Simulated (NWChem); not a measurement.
Species: C5H8; SMILES C#CCCC

```xyz
13

C      0.2533     2.6434     0.0000
C     -0.1510     1.5015     0.0000
C     -0.6157     0.1199     0.0000
C      0.5158    -0.9127     0.0000
C      0.0004    -2.3422     0.0000
H      0.6065     3.6577     0.0000
H     -1.2632    -0.0399     0.8806
H     -1.2632    -0.0399    -0.8806
H      1.1564    -0.7386    -0.8802
H      1.1564    -0.7386     0.8802
H     -0.6191    -2.5471    -0.8881
H      0.8289    -3.0661     0.0000
H     -0.6191    -2.5471     0.8881
```
Atoms are numbered in this order, from 1.

All runs: NWChem. Pople sets run with spherical d functions. Structure relaxed at the PBE0/def2-SVP level. B3LYP is NWChem's, with the RPA form of VWN correlation.

### Question
Order these by “highest occupied level (eV)”, lowest first: B3LYP/def2-SVPD; B3LYP/6-31G*; B3LYP/STO-3G.

### Answer
B3LYP/def2-SVPD (-7.41), B3LYP/6-31G* (-6.97), B3LYP/STO-3G (-5.48)
